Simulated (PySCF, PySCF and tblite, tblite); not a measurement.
# C₇H₅BrF₂: telling isomers apart by computed NMR

Aim: see whether computed shieldings tell isomers of C₇H₅BrF₂ apart.

Computed with tblite 0.8.0 (tight binding) and PySCF 2.14.0 (DFT, with response routines of our own); each step states its level. Atoms count from 0 throughout.

## 1. The molecule as given

15 atoms, charge 0, multiplicity 1; geometry from: MMFF94s geometry. This is the first candidate.

Bonds of the start (Å): C1–C3 1.50, C1–F2 1.38, C1–H10 1.09, C3–C4 1.41, C3–C9 1.40, C4–C5 1.40, C4–H11 1.09, C5–C6 1.40, C5–H12 1.09, C6–C7 1.40, C6–H13 1.08, C7–Br8 1.88, C7–C9 1.38, C9–H14 1.10, F0–C1 1.37.

## 2. GFN2-xTB relaxation, isomer A, conformer 1

The job: settings as JSON, then the geometry in Å.

```
{"job": {"xc": "GFN2-xTB", "basis": "xTB", "kind": "relax"}, "charge": 0, "multiplicity": 1}
F      2.864300     0.873200     0.486000
C      2.221300    -0.164000    -0.130500
F      2.743600    -1.296200     0.461500
C      0.723900    -0.077600    -0.038300
C     -0.055800    -1.253600    -0.002900
C     -1.452800    -1.175100     0.040700
C     -2.076700     0.072600     0.067800
C     -1.303700     1.236800     0.050500
Br    -2.157900     2.915700     0.082000
C      0.078100     1.161200    -0.002800
H      2.525200    -0.173500    -1.174300
H      0.420800    -2.233200    -0.026900
H     -2.047500    -2.083400     0.075100
H     -3.158000     0.120500     0.112000
H      0.670700     2.084600    -0.021800
```

Launch:

```sh
> OMP_NUM_THREADS=1 python ens_run.py task.json out
```

This one command runs the whole study; its stages follow in the order run.

The program printed:

```text
step      E/eV     max force
  0    -845.56566    1.228
  1    -845.61537    0.446
  2    -845.62859    0.382
  3    -845.63710    0.208
  4    -845.64050    0.155
  5    -845.64319    0.134
  6    -845.64497    0.146
  7    -845.64615    0.099
  8    -845.64701    0.085
  9    -845.64757    0.064
 10    -845.64787    0.041
 11    -845.64803    0.031
 12    -845.64803    0.031
 13    -845.64809    0.024
 14    -845.64817    0.021
 15    -845.64819    0.019
 16    -845.64824    0.020
 17    -845.64828    0.018
 18    -845.64832    0.017
 19    -845.64837    0.017
 20    -845.64842    0.015
 21    -845.64845    0.017
 22    -845.64848    0.014
 23    -845.64851    0.014
 24    -845.64854    0.013
 25    -845.64855    0.012
 26    -845.64856    0.010
 27    -845.64858    0.012
 28    -845.64860    0.012
 29    -845.64862    0.011
 30    -845.64863    0.009
 31    -845.64864    0.009
 32    -845.64865    0.007
 33    -845.64866    0.006
 34    -845.64866    0.006
 35    -845.64867    0.006
 36    -845.64867    0.006
 37    -845.64867    0.004
 38    -845.64868    0.004
 39    -845.64868    0.003
```

The energy fell by 0.083 eV, and the atoms moved 0.03 Å (root mean square).

**GFN2-xTB relaxation, isomer A, conformer 2**

The job: settings as JSON, then the geometry in Å.

```
{"job": {"xc": "GFN2-xTB", "basis": "xTB", "kind": "relax"}, "charge": 0, "multiplicity": 1}
F     -2.903200     0.178100     0.817100
C     -2.174800    -0.533400    -0.080300
F     -2.715900    -0.306300    -1.289200
C     -0.711000    -0.162900    -0.034200
C     -0.317700     1.148000    -0.286900
C      1.026200     1.510900    -0.260600
C      2.001800     0.560800     0.043700
C      1.623500    -0.750000     0.319600
Br     2.937100    -2.052200     0.730900
C      0.267500    -1.125300     0.285300
H     -2.324500    -1.598800     0.157000
H     -1.071400     1.898600    -0.532200
H      1.318900     2.538900    -0.457900
H      3.052700     0.846100     0.071200
H     -0.013600    -2.144500     0.494600
```

The program printed:

```text
step      E/eV     max force
  0    -845.60779    1.074
  1    -845.63841    0.373
  2    -845.64834    0.244
  3    -845.65396    0.208
  4    -845.65637    0.133
  5    -845.65796    0.102
  6    -845.65880    0.087
  7    -845.65950    0.068
  8    -845.65997    0.060
  9    -845.66026    0.035
 10    -845.66026    0.035
 11    -845.66036    0.031
 12    -845.66051    0.020
 13    -845.66055    0.022
 14    -845.66062    0.020
 15    -845.66066    0.019
 16    -845.66070    0.017
 17    -845.66073    0.018
 18    -845.66077    0.015
 19    -845.66079    0.017
 20    -845.66081    0.016
 21    -845.66083    0.012
 22    -845.66084    0.011
 23    -845.66086    0.011
 24    -845.66087    0.014
 25    -845.66088    0.012
 26    -845.66089    0.007
 27    -845.66089    0.005
 28    -845.66090    0.004
```

The energy fell by 0.053 eV, and the atoms moved 0.02 Å (root mean square).

GFN2-xTB relaxation, isomer A, conformer 3:

The job: settings as JSON, then the geometry in Å.

```
{"job": {"xc": "GFN2-xTB", "basis": "xTB", "kind": "relax"}, "charge": 0, "multiplicity": 1}
F      2.643200     0.504000    -1.367800
C      2.225200     0.043800    -0.162600
F      2.781800     0.879500     0.772400
C      0.729700    -0.032900    -0.050400
C      0.080000    -1.259500     0.220500
C     -1.316200    -1.310500     0.309600
C     -2.067000    -0.145200     0.154100
C     -1.422200     1.068100    -0.091300
Br    -2.448100     2.634900    -0.303900
C     -0.043200     1.122200    -0.191400
H      2.689600    -0.943700    -0.011600
H      0.648700    -2.179100     0.338500
H     -1.812900    -2.255600     0.520100
H     -3.146400    -0.198800     0.233800
H      0.453400     2.080900    -0.392000
```

The program printed:

```text
step      E/eV     max force
  0    -845.58835    1.079
  1    -845.62155    0.438
  2    -845.63392    0.261
  3    -845.64193    0.193
  4    -845.64501    0.152
  5    -845.64747    0.116
  6    -845.64882    0.089
  7    -845.64982    0.076
  8    -845.65051    0.064
  9    -845.65095    0.052
 10    -845.65120    0.031
 11    -845.65120    0.031
 12    -845.65129    0.029
 13    -845.65144    0.022
 14    -845.65148    0.022
 15    -845.65156    0.020
 16    -845.65162    0.028
 17    -845.65170    0.025
 18    -845.65176    0.020
 19    -845.65181    0.025
 20    -845.65186    0.026
 21    -845.65190    0.024
 22    -845.65194    0.018
 23    -845.65197    0.012
 24    -845.65199    0.011
 25    -845.65200    0.012
 26    -845.65201    0.008
 27    -845.65201    0.005
 28    -845.65202    0.004
```

Relaxing gained 0.064 eV and moved the atoms by 0.03 Å on average (rms).

## 3. Shieldings, isomer A, conformer 1: PBE0/6-31G*

The job: settings as JSON, then the geometry in Å.

```
{"job": {"xc": "PBE0", "basis": "6-31G*", "kind": "nmr", "pop": true}, "charge": 0, "multiplicity": 1}
F      2.798865     0.878254     0.492907
C      2.207413    -0.166545    -0.133262
F      2.682079    -1.287076     0.461131
C      0.703631    -0.087559    -0.045066
C     -0.055132    -1.249962    -0.014435
C     -1.435658    -1.167732     0.048752
C     -2.065169     0.064258     0.078332
C     -1.293975     1.214299     0.047547
Br    -2.146358     2.913534     0.087668
C      0.087249     1.155129    -0.014254
H      2.568018    -0.170907    -1.177596
H      0.435613    -2.210578    -0.030014
H     -2.027370    -2.069430     0.077297
H     -3.140743     0.133623     0.127227
H      0.677123     2.058683    -0.028145
```

The program printed:

```text
coarse grid: 66552 points
cycle   1  E = -3042.3741125023  dE =  7.267e-01  |g| = 7.369e-01  |ddm| = 4.158e+00
cycle   2  E = -3042.2863480230  dE =  8.776e-02  |g| = 1.044e+00  |ddm| = 1.363e+00
cycle   3  E = -3042.4735717950  dE = -1.872e-01  |g| = 7.890e-02  |ddm| = 8.330e-01
cycle   4  E = -3042.4745285505  dE = -9.568e-04  |g| = 5.140e-02  |ddm| = 1.434e-01
cycle   5  E = -3042.4752368391  dE = -7.083e-04  |g| = 1.144e-02  |ddm| = 6.455e-02
cycle   6  E = -3042.4752694161  dE = -3.258e-05  |g| = 3.680e-03  |ddm| = 1.560e-02
cycle   7  E = -3042.4752727876  dE = -3.371e-06  |g| = 7.599e-04  |ddm| = 4.746e-03
final grid: 141600 points
cycle   8  E = -3042.4752855757  dE =  1.337e-07  |g| = 1.098e-03  |ddm| = 2.655e-03
cycle   9  E = -3042.4752849780  dE =  5.977e-07  |g| = 1.834e-03  |ddm| = 3.110e-03
cycle  10  E = -3042.4752858709  dE = -8.929e-07  |g| = 2.390e-04  |ddm| = 2.028e-03
cycle  11  E = -3042.4752858836  dE = -1.272e-08  |g| = 2.215e-05  |ddm| = 2.691e-04
cycle  12  E = -3042.4752858838  dE = -1.237e-10  |g| = 4.533e-06  |ddm| = 2.867e-05
converged SCF energy = -3042.4752858838

GIAO shielding tensors (ppm)
atom      isotropic    diamagn.    paramagn.     s11        s22        s33       span
  0 F      330.083     471.104    -141.021    242.324    356.229    391.697    149.373
  1 C       82.743     240.042    -157.299     59.783     81.877    106.569     46.786
  2 F      330.769     470.705    -139.936    243.661    356.833    391.813    148.152
  3 C       63.329     257.077    -193.747    -16.654     41.735    164.907    181.561
  4 C       77.414     260.127    -182.712    -14.947     55.173    192.016    206.963
  5 C       72.742     257.930    -185.188    -20.938     55.996    183.169    204.107
  6 C       68.885     258.555    -189.670    -20.098     60.241    166.511    186.609
  7 C       62.249     257.195    -194.946    -16.461     69.108    134.099    150.560
  8 Br    2140.345    3118.733    -978.388   1687.106   1781.332   2952.598   1265.492
  9 C       71.884     261.476    -189.591    -14.725     61.374    169.004    183.729
 10 H       25.323      26.934      -1.611     22.782     24.752     28.435      5.653
 11 H       24.951      30.988      -6.037     20.661     24.597     29.595      8.933
 12 H       24.938      29.037      -4.099     21.047     25.964     27.804      6.757
 13 H       24.858      28.735      -3.877     19.818     24.136     30.620     10.801
 14 H       24.774      31.286      -6.512     18.977     22.716     32.628     13.651
```

It took 49 s on 1 thread of Arm Neoverse N1, shared host; peak memory 0.78 GiB.

Key values: HOMO -7.19 eV, LUMO -0.67 eV; dipole 2.13 D.

## 4. Shieldings, isomer A, conformer 2: PBE0/6-31G*

The job: settings as JSON, then the geometry in Å.

```
{"job": {"xc": "PBE0", "basis": "6-31G*", "kind": "nmr", "pop": false}, "charge": 0, "multiplicity": 1}
F     -2.867974     0.197710     0.812609
C     -2.147938    -0.543747    -0.068245
F     -2.678613    -0.283526    -1.290879
C     -0.691868    -0.165804    -0.024196
C     -0.320297     1.146407    -0.292043
C      1.015827     1.504927    -0.255929
C      1.984786     0.563852     0.046270
C      1.599381    -0.739828     0.311272
Br     2.921941    -2.042090     0.727301
C      0.268362    -1.119077     0.279942
H     -2.331417    -1.605176     0.158053
H     -1.079813     1.875925    -0.527070
H      1.307545     2.522469    -0.464252
H      3.028417     0.836165     0.076364
H     -0.012753    -2.140217     0.488890
```

The program printed:

```text
coarse grid: 66552 points
cycle   1  E = -3042.3703534550  dE =  7.181e-01  |g| = 7.477e-01  |ddm| = 4.152e+00
cycle   2  E = -3042.2779423064  dE =  9.241e-02  |g| = 1.063e+00  |ddm| = 1.334e+00
cycle   3  E = -3042.4720274306  dE = -1.941e-01  |g| = 8.380e-02  |ddm| = 8.159e-01
cycle   4  E = -3042.4731466758  dE = -1.119e-03  |g| = 5.436e-02  |ddm| = 1.539e-01
cycle   5  E = -3042.4739514529  dE = -8.048e-04  |g| = 1.157e-02  |ddm| = 6.798e-02
cycle   6  E = -3042.4739838630  dE = -3.241e-05  |g| = 3.893e-03  |ddm| = 1.543e-02
cycle   7  E = -3042.4739873750  dE = -3.512e-06  |g| = 1.026e-03  |ddm| = 4.894e-03
final grid: 141600 points
cycle   8  E = -3042.4740211926  dE =  4.979e-07  |g| = 1.733e-03  |ddm| = 3.201e-03
cycle   9  E = -3042.4740191361  dE =  2.056e-06  |g| = 3.214e-03  |ddm| = 5.195e-03
cycle  10  E = -3042.4740219975  dE = -2.861e-06  |g| = 2.167e-04  |ddm| = 3.454e-03
cycle  11  E = -3042.4740220064  dE = -8.919e-09  |g| = 2.724e-05  |ddm| = 2.338e-04
cycle  12  E = -3042.4740220066  dE = -1.801e-10  |g| = 7.552e-06  |ddm| = 3.655e-05
converged SCF energy = -3042.4740220066

GIAO shielding tensors (ppm)
atom      isotropic    diamagn.    paramagn.     s11        s22        s33       span
  0 F      307.927     471.096    -163.169    227.529    328.355    367.896    140.367
  1 C       80.565     240.794    -160.228     68.180     86.255     87.262     19.082
  2 F      307.834     471.106    -163.272    227.470    328.226    367.807    140.337
  3 C       63.629     257.088    -193.458    -17.460     36.850    171.498    188.958
  4 C       75.388     260.243    -184.855    -17.387     50.542    193.009    210.397
  5 C       71.922     257.944    -186.023    -22.129     54.751    183.143    205.272
  6 C       68.059     258.612    -190.553    -21.099     58.962    166.314    187.413
  7 C       63.006     256.888    -193.882    -15.018     69.496    134.542    149.560
  8 Br    2140.101    3118.668    -978.567   1685.209   1781.279   2953.814   1268.604
  9 C       70.621     262.393    -191.773    -15.514     66.324    161.052    176.567
 10 H       25.744      27.537      -1.792     22.865     25.344     29.024      6.159
 11 H       24.552      30.927      -6.374     20.539     23.756     29.362      8.823
 12 H       24.839      29.057      -4.218     20.983     25.795     27.738      6.755
 13 H       24.805      28.671      -3.867     19.793     24.037     30.585     10.793
 14 H       25.089      31.597      -6.508     20.048     23.592     31.625     11.577
```

It took 45 s on 1 thread of Arm Neoverse N1, shared host; peak memory 0.9 GiB.

This run: HOMO -7.22 eV, LUMO -0.80 eV; dipole 0.91 D.

## 5. Shieldings, isomer A, conformer 3: PBE0/6-31G*

The job: settings as JSON, then the geometry in Å.

```
{"job": {"xc": "PBE0", "basis": "6-31G*", "kind": "nmr", "pop": false}, "charge": 0, "multiplicity": 1}
F      2.584037     0.514566    -1.362082
C      2.211289     0.027968    -0.150521
F      2.724637     0.886751     0.767426
C      0.712430    -0.048164    -0.038774
C      0.078591    -1.256551     0.214461
C     -1.302132    -1.301468     0.311728
C     -2.053280    -0.149438     0.158721
C     -1.407199     1.050111    -0.093624
Br    -2.432392     2.636410    -0.305493
C     -0.029079     1.115792    -0.194678
H      2.706702    -0.945345    -0.013126
H      0.661150    -2.157208     0.334510
H     -1.798363    -2.239303     0.507664
H     -3.129180    -0.179398     0.233800
H      0.468374     2.053267    -0.391926
```

The program printed:

```text
coarse grid: 66552 points
cycle   1  E = -3042.3708136228  dE =  7.191e-01  |g| = 7.463e-01  |ddm| = 4.153e+00
cycle   2  E = -3042.2859921399  dE =  8.482e-02  |g| = 1.049e+00  |ddm| = 1.316e+00
cycle   3  E = -3042.4725915100  dE = -1.866e-01  |g| = 6.972e-02  |ddm| = 7.781e-01
cycle   4  E = -3042.4733059491  dE = -7.144e-04  |g| = 4.561e-02  |ddm| = 1.277e-01
cycle   5  E = -3042.4738460261  dE = -5.401e-04  |g| = 1.176e-02  |ddm| = 5.975e-02
cycle   6  E = -3042.4738813816  dE = -3.536e-05  |g| = 3.779e-03  |ddm| = 1.604e-02
cycle   7  E = -3042.4738851409  dE = -3.759e-06  |g| = 7.114e-04  |ddm| = 4.920e-03
final grid: 141600 points
cycle   8  E = -3042.4738918578  dE =  1.659e-08  |g| = 8.575e-04  |ddm| = 2.263e-03
cycle   9  E = -3042.4738916986  dE =  1.593e-07  |g| = 1.151e-03  |ddm| = 2.256e-03
cycle  10  E = -3042.4738920208  dE = -3.222e-07  |g| = 1.785e-04  |ddm| = 1.330e-03
cycle  11  E = -3042.4738920287  dE = -7.943e-09  |g| = 2.411e-05  |ddm| = 2.034e-04
cycle  12  E = -3042.4738920289  dE = -1.673e-10  |g| = 5.476e-06  |ddm| = 3.165e-05
converged SCF energy = -3042.4738920289

GIAO shielding tensors (ppm)
atom      isotropic    diamagn.    paramagn.     s11        s22        s33       span
  0 F      308.050     471.486    -163.435    228.721    328.177    367.253    138.532
  1 C       80.621     240.191    -159.571     69.104     85.617     87.141     18.037
  2 F      308.062     471.477    -163.415    228.711    328.206    367.267    138.556
  3 C       63.708     257.164    -193.456    -17.160     36.791    171.494    188.654
  4 C       76.074     260.946    -184.872    -15.759     60.306    183.674    199.433
  5 C       73.238     257.639    -184.401    -19.640     56.532    182.821    202.462
  6 C       67.877     258.485    -190.609    -21.401     58.931    166.101    187.502
  7 C       61.370     257.219    -195.848    -17.751     67.375    134.488    152.239
  8 Br    2137.040    3118.740    -981.700   1687.258   1774.625   2949.236   1261.977
  9 C       69.880     261.481    -191.601    -17.159     56.699    170.100    187.259
 10 H       25.707      27.381      -1.674     22.913     24.834     29.374      6.461
 11 H       25.282      31.305      -6.023     21.831     25.345     28.670      6.839
 12 H       24.999      28.902      -3.903     21.164     26.077     27.755      6.591
 13 H       24.810      28.675      -3.865     19.800     24.042     30.588     10.788
 14 H       24.387      31.237      -6.851     18.861     21.956     32.343     13.483
```

Run time: 45 s. Hardware: 1 thread of Arm Neoverse N1, shared host; peak memory 0.91 GiB.

This run: HOMO -7.24 eV, LUMO -0.79 eV; dipole 2.91 D.

(Continued in part 2 of 4.)
